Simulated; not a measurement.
# V2P: a trial structure relaxed, part 2 of 2

Where does V2P go from the start given, cubic Laves (C15) type (Fd-3m, No. 227)?

DFT PBE, scalar-relativistic, plane waves, PAW. Earlier steps stand in the parts before.

**4. Relaxing cell and atoms (candidate A)**

input.yaml reads:

```yaml
crystal:
  lattice:
    - [0.0, 3.4349932346, 3.4349932346]
    - [3.4349932346, 0.0, 3.4349932346]
    - [3.4349932346, 3.4349932346, 0.0]
  atoms:
    - { symbol: V, position: [0.125, 0.125, 0.125] }
    - { symbol: V, position: [0.625, 0.125, 0.125] }
    - { symbol: V, position: [0.125, 0.125, 0.625] }
    - { symbol: V, position: [0.125, 0.625, 0.125] }
    - { symbol: P, position: [0.5, 0.5, 0.5] }
    - { symbol: P, position: [0.75, 0.75, 0.75] }
basis:
  ecutwfc: 420
kpoints:
  mp_grid: { grid: [10, 10, 10] }
hamiltonian:
  xc: pbe
scf:
  occupations: { method: gaussian, width: 0.1 }
output:
  forces: true
  stress: true
  eigenvalues: true
  write_density: true
  write_potential: true
  elf: true
  volumetric_format: npy
relax:
  adjacent_minimum: "off"
  f_tol: 0.01
  max_steps: 80
  cell: { stress_tol: 0.05 }
```

Run with:

```console
$ dft run input.yaml --threads 1 --pin off --max-ram 2560MiB --backend cpu --events-out ev --progress --plain --runs-dir out
```

The program printed:

```text
Warning: RAYON_NUM_THREADS=1 ignored (pool sized by the plan → 1); use --threads N
Engine: dft, aarch64-unknown-linux-gnu
Pseudopotentials: kind: paw
Pseudopotential: V, paw, valence charge 13, recommended cutoff 420 eV (normal), V.paw
Pseudopotential: P, paw, valence charge 5, recommended cutoff 420 eV (normal), P.paw
Functional definition: PBE
  parameter kappa = 0.804
  parameter beta = 0.06672455060314922
  exchange = pbe_x(kappa = kappa, mu = beta*pi^2/3)
  correlation = pbe_c(beta = beta)
Crystal: 6 atoms, lattice volume = 81.060 Å³
Basis set: ecut = 420 eV, 1591 PW (Γ), exchange–correlation on 72×72×72 points (8 copies of the dense FFT grid, shifted against one another)
Bands: 38, of which v1, the nominal top of the filled ones, is band 31 counted from 1 (30 counted from 0)
Symmetry: 48 space group operations
Space group: Fd-3m (ITA 227), of the structure as read, at distance tolerance 4.3e-5 Å
k-points: 47 of 1000
Non-local potential: V, projectors of the file, l = 0: 3, l = 1: 2, l = 2: 3, l = 3: 1
Non-local potential: P, projectors of the file, l = 0: 2, l = 1: 2, l = 2: 2
PAW form: soft (Blöchl's): semilocal exchange-correlation on the pseudo side does not see the compensation charge
PAW one-centre angular grid: V, 590 points (default); XC on 64 Gauss nodes
PAW one-centre angular grid: P, 110 points (default); XC on 64 Gauss nodes
Initial density: superposition of atomic densities (neutral atoms: chi_scale 0, normalization atom), corrected by the library's trained network
Initial wavefunctions: pseudopotential atomic-orbital guess
Functional: x = pbe(κ = 0.804, μ = 0.2195149727645171), c = pbe(β = 0.06672455060314922)
SCF iter   1: F=—  HF=-13160.073300 eV  |F-HF|=—  |Δ(HF+E_count)|=         —  Δρ=1.17e-2  dr2=9.71e-2  ethr=1.77e-3  ⟨swp⟩=5.8  Hψ=6481  notcnv=0
preconditioner: auto → Kerker (q_TF=auto, 2.609 Å⁻¹)  [metal: Δε(μ)=0.014 eV  Ē_g=4.939 eV  σ=0.100 eV  W_gap=0.08  n_scr=26 (ndim 8)  ℏωp=22.6 eV  f_vac=0.000  D(μ)=7.55/eV (n_scr^D=112)]
SCF iter   2: F=—  HF=-13160.048794 eV  |F-HF|=—  |Δ(HF+E_count)|=   2.45e-2  Δρ=5.00e-3  dr2=2.08e-2  ethr=1.57e-4  ⟨swp⟩=1.3  Hψ=2187  notcnv=0  defer=5
SCF iter   3: F=—  HF=-13160.043194 eV  |F-HF|=—  |Δ(HF+E_count)|=   5.60e-3  Δρ=1.10e-3  dr2=1.00e-3  ethr=3.35e-5  ⟨swp⟩=2.6  Hψ=2688  notcnv=0  defer=6
SCF iter   4: F=—  HF=-13160.043047 eV  |F-HF|=—  |Δ(HF+E_count)|=   1.47e-4  Δρ=3.71e-4  dr2=8.21e-5  ethr=1.62e-6  ⟨swp⟩=2.0  Hψ=2245  notcnv=0  defer=6
SCF iter   5: F=—  HF=-13160.043033 eV  |F-HF|=—  |Δ(HF+E_count)|=   1.37e-5  Δρ=7.36e-5  dr2=2.62e-6  ethr=1.32e-7  ⟨swp⟩=2.7  Hψ=3186  notcnv=0  defer=14
SCF iter   6: F=—  HF=-13160.043033 eV  |F-HF|=—  |Δ(HF+E_count)|=   2.27e-7  Δρ=1.71e-5  dr2=2.32e-7  ethr=4.23e-9  ⟨swp⟩=2.5  Hψ=2740  notcnv=0  defer=15
SCF iter   7: F=-13160.043033 eV  HF=-13160.043033 eV  |F-HF|=8.09e-9  |Δ(HF+E_count)|=   2.33e-8  Δρ=3.44e-6  dr2=1.21e-8  ethr=1.61e-10  ⟨swp⟩=11.9  Hψ=10438  notcnv=0
SCF 1 converged in 7 iterations: F = -13160.043033 eV  dr2 = 1.21e-8
relax step   1: F+E_penalty+E_count = -13160.04303270 eV  Δ(F+E_penalty+E_count) = +0.000e0 eV  max|allowed force component| = 4.934e-17 eV/Å  Δτ_max = 0.0000 Å  P = -0.220 GPa  Ω = 81.060 Å³  (7 SCF iters, dr2 threshold 1.00e-7 eV, accepted)
Crystal: 6 atoms, lattice volume = 80.963 Å³
Initial density: handed on by an earlier stage of this run
Initial wavefunctions: those handed on with the density
iter 1 solved again at ethr=1.34e-7 eV; its pass at ethr=3.10e-3 eV (dr2=8.33e-5 eV) is discarded
SCF iter   1: F=—  HF=-13160.043175 eV  |F-HF|=—  |Δ(HF+E_count)|=         —  Δρ=1.93e-4  dr2=8.07e-5  ethr=1.34e-7  ⟨swp⟩=1.0  Hψ=6814  notcnv=0
preconditioner: auto → Kerker (q_TF=auto, 2.610 Å⁻¹)  [metal: Δε(μ)=0.006 eV  Ē_g=4.950 eV  σ=0.100 eV  W_gap=0.03  n_scr=26 (ndim 8)  ℏωp=22.6 eV  f_vac=0.000  D(μ)=7.78/eV (n_scr^D=112)]
SCF iter   2: F=—  HF=-13160.043166 eV  |F-HF|=—  |Δ(HF+E_count)|=   8.91e-6  Δρ=8.41e-5  dr2=1.86e-5  ethr=1.30e-7  ⟨swp⟩=1.7  Hψ=1846  notcnv=0
SCF iter   3: F=—  HF=-13160.043162 eV  |F-HF|=—  |Δ(HF+E_count)|=   3.73e-6  Δρ=2.03e-5  dr2=8.18e-7  ethr=3.00e-8  ⟨swp⟩=2.0  Hψ=2308  notcnv=0
iter 4 did not close the SCF: its close was put off for the readings that it lacked (scf_convergence_deferred on its scf_iter line)
SCF iter   4: F=-13160.043162 eV  HF=-13160.043162 eV  |F-HF|=4.81e-9  |Δ(HF+E_count)|=   1.50e-7  Δρ=7.98e-6  dr2=3.61e-8  ethr=1.32e-9  ⟨swp⟩=2.0  Hψ=2433  notcnv=0
iter 5 did not close the SCF: its close was put off for the readings that it lacked (scf_convergence_deferred on its scf_iter line)
SCF iter   5: F=-13160.043162 eV  HF=-13160.043162 eV  |F-HF|=1.47e-10  |Δ(HF+E_count)|=  6.37e-10  Δρ=1.35e-6  dr2=1.23e-9  ethr=5.82e-11  ⟨swp⟩=2.4  Hψ=2605  notcnv=0
SCF iter   6: F=-13160.043162 eV  HF=-13160.043162 eV  |F-HF|=8.37e-11  |Δ(HF+E_count)|=  2.91e-11  Δρ=4.87e-7  dr2=1.67e-10  ethr=1.98e-12  ⟨swp⟩=4.0  Hψ=8712  notcnv=0
SCF 2 converged in 6 iterations: F = -13160.043162 eV  dr2 = 1.67e-10
relax step   2: F+E_penalty+E_count = -13160.04316184 eV  Δ(F+E_penalty+E_count) = -1.291e-4 eV  max|allowed force component| = 2.899e-16 eV/Å  Δτ_max = 0.0000 Å  P = -0.051 GPa  Ω = 80.963 Å³  energy of the carried Pulay correction = +4.676e-5 eV  (6 SCF iters, dr2 threshold 1.21e-7 eV, accepted)
Crystal: 6 atoms, lattice volume = 80.933 Å³
iter 1 solved again at ethr=1.21e-8 eV; its pass at ethr=3.10e-3 eV (dr2=7.50e-6 eV) is discarded
SCF iter   1: F=—  HF=-13160.043178 eV  |F-HF|=—  |Δ(HF+E_count)|=         —  Δρ=5.81e-5  dr2=7.26e-6  ethr=1.21e-8  ⟨swp⟩=1.1  Hψ=6872  notcnv=0
preconditioner: auto → Kerker (q_TF=auto, 2.610 Å⁻¹)  [metal: Δε(μ)=0.006 eV  Ē_g=4.952 eV  σ=0.100 eV  W_gap=0.03  n_scr=26 (ndim 8)  ℏωp=22.6 eV  f_vac=0.000  D(μ)=7.78/eV (n_scr^D=112)]
SCF iter   2: F=—  HF=-13160.043175 eV  |F-HF|=—  |Δ(HF+E_count)|=   2.89e-6  Δρ=2.53e-5  dr2=1.68e-6  ethr=1.17e-8  ⟨swp⟩=1.7  Hψ=1846  notcnv=0
SCF iter   3: F=—  HF=-13160.043181 eV  |F-HF|=—  |Δ(HF+E_count)|=   5.49e-6  Δρ=6.08e-6  dr2=7.33e-8  ethr=2.71e-9  ⟨swp⟩=2.0  Hψ=2312  notcnv=0
iter 4 did not close the SCF: its close was put off for the readings that it lacked (scf_convergence_deferred on its scf_iter line)
SCF iter   4: F=-13160.043181 eV  HF=-13160.043181 eV  |F-HF|=4.11e-10  |Δ(HF+E_count)|=   1.35e-8  Δρ=2.39e-6  dr2=3.21e-9  ethr=1.18e-10  ⟨swp⟩=2.0  Hψ=2430  notcnv=0
iter 5 did not close the SCF: its close was put off for the readings that it lacked (scf_convergence_deferred on its scf_iter line)
SCF iter   5: F=-13160.043181 eV  HF=-13160.043181 eV  |F-HF|=2.36e-11  |Δ(HF+E_count)|=  2.91e-11  Δρ=4.06e-7  dr2=1.10e-10  ethr=5.18e-12  ⟨swp⟩=2.4  Hψ=2612  notcnv=0
SCF iter   6: F=-13160.043181 eV  HF=-13160.043181 eV  |F-HF|=1.27e-11  |Δ(HF+E_count)|=  3.64e-12  Δρ=1.46e-7  dr2=1.51e-11  ethr=1.00e-12  ⟨swp⟩=4.0  Hψ=7434  notcnv=0
SCF 3 converged in 6 iterations: F = -13160.043181 eV  dr2 = 1.51e-11
relax step   3: F+E_penalty+E_count = -13160.04318063 eV  Δ(F+E_penalty+E_count) = -1.879e-5 eV  max|allowed force component| = 2.467e-16 eV/Å  Δτ_max = 0.0000 Å  P = +0.000 GPa  Ω = 80.933 Å³  energy of the carried Pulay correction = +6.088e-5 eV  (6 SCF iters, accepted)
Initial wavefunctions: pseudopotential atomic-orbital guess (no wavefunctions were taken with the density)
iter 1 solved again at ethr=1.51e-7 eV; its pass at ethr=3.10e-3 eV (dr2=9.34e-5 eV) is discarded
SCF iter   1: F=—  HF=-13160.043141 eV  |F-HF|=—  |Δ(HF+E_count)|=         —  Δρ=1.96e-6  dr2=4.13e-10  ethr=1.51e-7  ⟨swp⟩=3.2  Hψ=11128  notcnv=0
eigensolver tolerance schedule: the retry pair's looser diagonalisation over-reported the residual by 226076.51 of it (diagonalisation noise at an unbounded share of the residual, at the tolerance the schedule requests for it); recorded, not acted on — ethr = c·dr2/N_el stays at c = 1.0e-1
SCF iter   2: F=—  HF=-13160.043142 eV  |F-HF|=—  |Δ(HF+E_count)|=   6.66e-7  Δρ=1.04e-6  dr2=1.98e-10  ethr=1.00e-12  ⟨swp⟩=3.6  Hψ=4727  notcnv=0
iter 3 did not close the SCF: its close was put off for the readings that it lacked (scf_convergence_deferred on its scf_iter line)
SCF iter   3: F=-13160.043142 eV  HF=-13160.043142 eV  |F-HF|=1.82e-12  |Δ(HF+E_count)|=  2.22e-10  Δρ=2.35e-7  dr2=1.65e-11  ethr=1.00e-12  ⟨swp⟩=1.0  Hψ=1786  notcnv=0
iter 4 did not close the SCF: its close was put off for the readings that it lacked (scf_convergence_deferred on its scf_iter line)
SCF iter   4: F=-13160.043142 eV  HF=-13160.043142 eV  |F-HF|=0.00e0  |Δ(HF+E_count)|=    0.00e0  Δρ=5.11e-8  dr2=8.39e-13  ethr=1.00e-12  ⟨swp⟩=1.0  Hψ=1786  notcnv=0
iter 5 did not close the SCF: its close was put off for the readings that it lacked (scf_convergence_deferred on its scf_iter line)
SCF iter   5: F=-13160.043142 eV  HF=-13160.043142 eV  |F-HF|=5.46e-12  |Δ(HF+E_count)|=  3.64e-12  Δρ=2.17e-8  dr2=1.37e-13  ethr=1.00e-12  ⟨swp⟩=1.0  Hψ=1786  notcnv=0
iter 6 did not close the SCF: its close was put off for the readings that it lacked (scf_convergence_deferred on its scf_iter line)
SCF iter   6: F=-13160.043142 eV  HF=-13160.043142 eV  |F-HF|=5.46e-12  |Δ(HF+E_count)|=  1.82e-12  Δρ=4.90e-9  dr2=2.06e-14  ethr=1.00e-12  ⟨swp⟩=1.0  Hψ=1786  notcnv=0
SCF iter   7: F=-13160.043142 eV  HF=-13160.043142 eV  |F-HF|=3.64e-12  |Δ(HF+E_count)|=  1.82e-12  Δρ=1.58e-9  dr2=1.26e-15  ethr=1.00e-12  ⟨swp⟩=2.1  Hψ=5233  notcnv=0
SCF 4 converged in 7 iterations: F = -13160.043142 eV  dr2 = 1.26e-15
relax step   4: F+E_penalty+E_count = -13160.04314175 eV  Δ(F+E_penalty+E_count) = +3.888e-5 eV  max|allowed force component| = 1.665e-16 eV/Å  Δτ_max = 0.0000 Å  P = -0.000 GPa  Ω = 80.933 Å³  stress off target by 4.32e-4 GPa  SCF on the basis re-selected at this cell (its energy is not comparable with the rows above)  (7 SCF iters)
basis re-selected at this cell: Δ(F+E_penalty+E_count) = +3.888e-5 eV, ΔP = -0.000 GPa vs the last step (what re-selecting the basis moved, of the pressure what is left beyond the Pulay correction that the steps carried, after the strain that the cell walked since its last selection, with what the two solves' SCF thresholds leave and, on support functions, any second-order correction that the steps lacked; it is no measure of the basis error at this ecutwfc). This SCF's stress stands 4.32e-4 GPa from its target on what of the cell is left free (relax.cell.stress_tol is 5.00e-2 GPa) and its largest allowed force component is 1.67e-16 eV/Å (relax.f_tol is 1.00e-2 eV/Å): within both
SCF converged after 7 iterations
Free energy (F): -13160.043142 eV
Harris-Foulkes:  -13160.043142 eV  (|F-HF|=3.64e-12)
Internal energy: -13160.004234 eV  (E = F + TS)
E sigma→0 (E₀):  -13160.023688 eV
Entropy (-TS):   -0.038908 eV (-6.485 meV/atom)
Fermi energy:    15.594616 eV
--- Per-component energies (eV) ---
  E_band       = -563.926360
  E_kinetic    = 1497.075814
  E_local      = -4903.190302  (includes V_loc(G=0)·N_el)
  E_nonlocal   = -106.406458
  E_hartree    = 2277.125774
  E_xc         = -646.520476
  E_vxc        = -785.760895  (∫ρ·V_xc dr)
  E_paw        = -5597.743864  (= ΣΔE_a)
  E_vpaw       = -819.897148  (= ΣTr[D̂ρ^β])
  E_aug_tail   = 0.001076  (compensation charges beyond the density's cutoff)
  E_ewald      = -5680.345799
  E_smearing   = -0.038908  (= −TS)
  E_closure    = 0.000000  (closes the sum)
  Σ components = -13160.043142   (vs F -13160.043142, Δ=0.00e0)
--- Forces (eV/Å), atoms counted from 1 ---
  atom   1  V      0.00000000    -0.00000000    -0.00000000
  atom   2  V      0.00000000    -0.00000000     0.00000000
  atom   3  V      0.00000000    -0.00000000     0.00000000
  atom   4  V      0.00000000    -0.00000000     0.00000000
  atom   5  P     -0.00000000    -0.00000000    -0.00000000
  atom   6  P      0.00000000     0.00000000     0.00000000
  max |Σ_I F_I| component: 7.40e-17 eV/Å
--- Stress (GPa, compression-positive) ---
       -0.000432       0.000000       0.000000
        0.000000      -0.000432      -0.000000
        0.000000      -0.000000      -0.000432
  P = ⅓ Tr σ = -0.0004 GPa (-0.004 kbar)
--- Band table (eV; the first three rows and the last of 47) ---
  k-point 0: bands = ["-48.5362", "-48.1833", "-48.1833", "-48.1833", "-23.2289", "-22.6749", "-22.6749", "-22.6749", "-22.4922", "-22.4922", "-21.8883", "-21.8883", "-21.8883", "-21.4678", "-21.4678", "-21.4678", "2.4447", "7.3487", "10.1079", "10.1079", "10.1079", "10.7546", "12.7657", "12.7657", "12.7657", "13.2256", "13.2256", "13.2256", "14.0204", "14.0204", "17.4941", "17.4941", "17.4941", "17.6088", "17.6088", "17.6088", "17.7038", "17.7038"]
  k-point 1: bands = ["-48.5299", "-48.1899", "-48.1833", "-48.1833", "-23.2025", "-22.6676", "-22.6631", "-22.6631", "-22.4864", "-22.4864", "-21.9025", "-21.9025", "-21.8883", "-21.5065", "-21.4729", "-21.4729", "2.5203", "7.0827", "10.1479", "10.1479", "10.4304", "10.8236", "12.3647", "12.6746", "12.6746", "13.3318", "13.3318", "13.4786", "14.0980", "14.0980", "17.2759", "17.2759", "17.4820", "17.5227", "17.6286", "17.6286", "17.7382", "17.7382"]
  k-point 2: bands = ["-48.5122", "-48.2086", "-48.1834", "-48.1834", "-23.1316", "-22.6411", "-22.6341", "-22.6341", "-22.4645", "-22.4645", "-21.9454", "-21.9454", "-21.8882", "-21.6171", "-21.4853", "-21.4853", "2.7385", "6.5236", "10.2583", "10.2583", "10.6731", "11.2215", "12.0950", "12.5272", "12.5272", "13.4954", "13.4954", "13.7875", "14.3447", "14.3447", "16.5578", "16.5578", "17.1532", "17.4504", "17.5324", "17.5324", "17.6375", "17.6375"]
  k-point 46: bands = ["-48.3623", "-48.3623", "-48.1837", "-48.1837", "-22.6383", "-22.6383", "-22.4866", "-22.4866", "-22.2501", "-22.2501", "-22.2253", "-22.2253", "-22.0126", "-22.0126", "-21.5984", "-21.5984", "4.4534", "4.4534", "9.5023", "9.5023", "12.0005", "12.0005", "13.1489", "13.1489", "13.5090", "13.5090", "14.1319", "14.1319", "14.9341", "14.9341", "15.7851", "15.7851", "16.1298", "16.1298", "16.5888", "16.5888", "16.8701", "16.8701"]
--- Relaxed structure (3 steps of the walk, 3 accepted, 1 SCFs on fresh bases) ---
  F+E_penalty+E_count = -13160.04314175 eV   max|allowed force component| = 1.665e-16 eV/Å   (the final SCF, on the basis selected at the relaxed cell)
  cell:  # Å, volume = 80.9333 Å³
    - [-1.5286116098686772e-34, 3.4331992348149285, 3.4331992348149285]
    - [3.4331992348149285, -4.139989776727667e-34, 3.4331992348149285]
    - [3.4331992348149285, 3.4331992348149285, -2.292917414803016e-34]
  atoms:
    - { symbol: V, position: [0.125, 0.125, 0.125] }
    - { symbol: V, position: [0.625, 0.125, 0.125] }
    - { symbol: V, position: [0.125, 0.125, 0.625] }
    - { symbol: V, position: [0.125, 0.625, 0.125] }
    - { symbol: P, position: [0.5, 0.5, 0.5] }
    - { symbol: P, position: [0.75, 0.75, 0.75] }
```

It took 40 s on 1 thread of Arm Neoverse V2, shared host; peak memory 0.42 GiB.

The steps of the relaxation:

| step | E - E(step 1) (eV/cell) | largest force component (eV/Å) | pressure (GPa) | volume (Å³) |
| --- | --- | --- | --- | --- |
| 1 | 0.0000 | 0.0000 | -0.22 | 81.06 |
| 2 | -0.0001 | 0.0000 | -0.05 | 80.96 |
| 3 | -0.0001 | 0.0000 | 0.00 | 80.93 |
| 4 | -0.0001 | 0.0000 | 0.00 | 80.93 |

Step 1 is the start. Step 4 repeats the geometry before it on a plane-wave basis chosen anew for that cell, so its energy need not be comparable with the rows above.

Lengths and angles in the start's conventional setting:

|  | before | after | change |
| --- | --- | --- | --- |
| a (Å) | 6.870 | 6.866 | -0.1 % |
| b (Å) | 6.870 | 6.866 | -0.1 % |
| c (Å) | 6.870 | 6.866 | -0.1 % |
| volume (Å³/atom) | 13.51 | 13.49 | -0.2 % |
| shortest distance (Å) | 2.429 | 2.428 | -0.1 % |
| space group (0.01 Å) | Fd-3m | Fd-3m | same |

The run keeps the 48 symmetry operations of the start, so it could not have lowered the symmetry.

The maps below are laid out on this run's own conventional cell (a, b, c = 6.866, 6.866, 6.866 Å).

Density in a lattice plane of the grid's cell (edges 6.87 and 6.87 Å, at 0.125 of the third edge), which holds V.

Ten even steps from '0' (0.18 e/Å³) to '9' (13.57 e/Å³):
```
000000000000000000002321
000000000000000000027972
000000000000000000027972
000000000000000000012320
000000000000000000000000
000000000000002321000000
000000000000027972000000
000000000000027972000000
000000000000012320000000
000000000000000000000000
000000002321000000000000
000000027972000000000000
000000027972000000000000
000000012320000000000000
000000000000000000000000
002321000000000000000000
027972000000000000000000
027972000000000000000000
012320000000000000000000
000000000000000000000000
```
Columns run along the first of these edges and rows up along the second, over one cell in 24 and 20 even steps from the bottom left corner. Atoms in the plane (fractional): V at (0.12, 0.12), V at (0.62, 0.62), V at (0.38, 0.38), V at (0.88, 0.88).

ELF in the same plane.

Ten even steps from '0' (0.09) to '9' (0.80):
```
122111222468999741037874
114555531136888640169897
104688863113555541179896
014799986422211122147873
014689998641000112221100
222468999741037874122111
531136888640169897114555
863113555541179896104688
986422211122147873014799
998641000112221100014689
999741037874122111222468
888640169897114555531136
555541179896104688863113
211122147873014799986422
000112221100014689998641
037874122111222468999741
169897114555531136888640
179896104688863113555541
147873014799986422211122
221100014689998641000112
```
Columns run along the first of these edges and rows up along the second, over one cell in 24 and 20 even steps from the bottom left corner. Atoms in the plane (fractional): V at (0.12, 0.12), V at (0.62, 0.62), V at (0.38, 0.38), V at (0.88, 0.88).

Both are smooth fields of the valence electrons: close to the nuclei they are not physical.

Maxima of ELF outside the ion cores: 0.85 in the shell around P, 0.8 Å from P; 0.51 between the atoms, 1.5 Å from V.

**5. A run with other settings**

input.yaml reads:

```yaml
crystal:
  lattice:
    - [0.0, 3.4331992348, 3.4331992348]
    - [3.4331992348, 0.0, 3.4331992348]
    - [3.4331992348, 3.4331992348, 0.0]
  atoms:
    - { symbol: V, position: [0.125, 0.125, 0.125] }
    - { symbol: V, position: [0.625, 0.125, 0.125] }
    - { symbol: V, position: [0.125, 0.125, 0.625] }
    - { symbol: V, position: [0.125, 0.625, 0.125] }
    - { symbol: P, position: [0.5, 0.5, 0.5] }
    - { symbol: P, position: [0.75, 0.75, 0.75] }
basis:
  ecutwfc: 420
kpoints:
  mp_grid: { grid: [10, 10, 10] }
hamiltonian:
  xc: pbe
scf:
  occupations: { method: gaussian, width: 0.1 }
  max_iter: 60
output:
  forces: true
  eigenvalues: true
  stress: true
magnetization:
  spin_polarized: [1, 2]
```

Run with:

```console
$ dft run input.yaml --threads 1 --pin off --max-ram 2560MiB --backend cpu --events-out ev --progress --plain --runs-dir out
```

The program printed:

```text
Error: YAML parse error: error: line 27 column 19: expected string scalar
  --> <input>:27:19
   |
25 |   stress: true
26 | magnetization:
27 |   spin_polarized: [1, 2]
   |                   ^ expected string scalar
```

Run time: 0.02 s. Hardware: 1 thread of Arm Neoverse V2, shared host; peak memory 0.022 GiB.

**6. What went wrong**

Nothing was computed: the input was turned down at the start. Its message: «line 27 column 19: expected string scalar»

In the input, magnetization.spin_polarized is [1, 2]. A value is not one that its key takes.

Fix: delete magnetization.spin_polarized (the default then holds).

**7. Ranking**

What follows sums up all 2 parts.

Formation energies count from the elements, computed with the same settings in runs not shown here.

Rows marked E are candidates relaxed earlier by the same steps.

| candidate | start | space group at the end | atoms | volume (Å³/atom) | energy above the lowest (meV/atom) | gap on the mesh (eV) | formation energy (eV/atom) |
| --- | --- | --- | --- | --- | --- | --- | --- |
| A | cubic Laves (C15) type (Fd-3m, No. 227) | Fd-3m | 6 | 13.49 | 0.0 | 0.00 | +0.162 |
| E1 | beta-cristobalite type (Fd-3m, No. 227) | Fd-3m | 6 | 43.62 | 1990.6 | 0.00 | +2.152 |

The lowest is A, in Fd-3m; E1 follows 1991 meV/atom higher. Other structures, not tried here, may lie lower. The lowest formation energy here, +0.16 eV/atom, is positive, so the elements lie lower than the structures tried; another structure of the compound can lie lower.
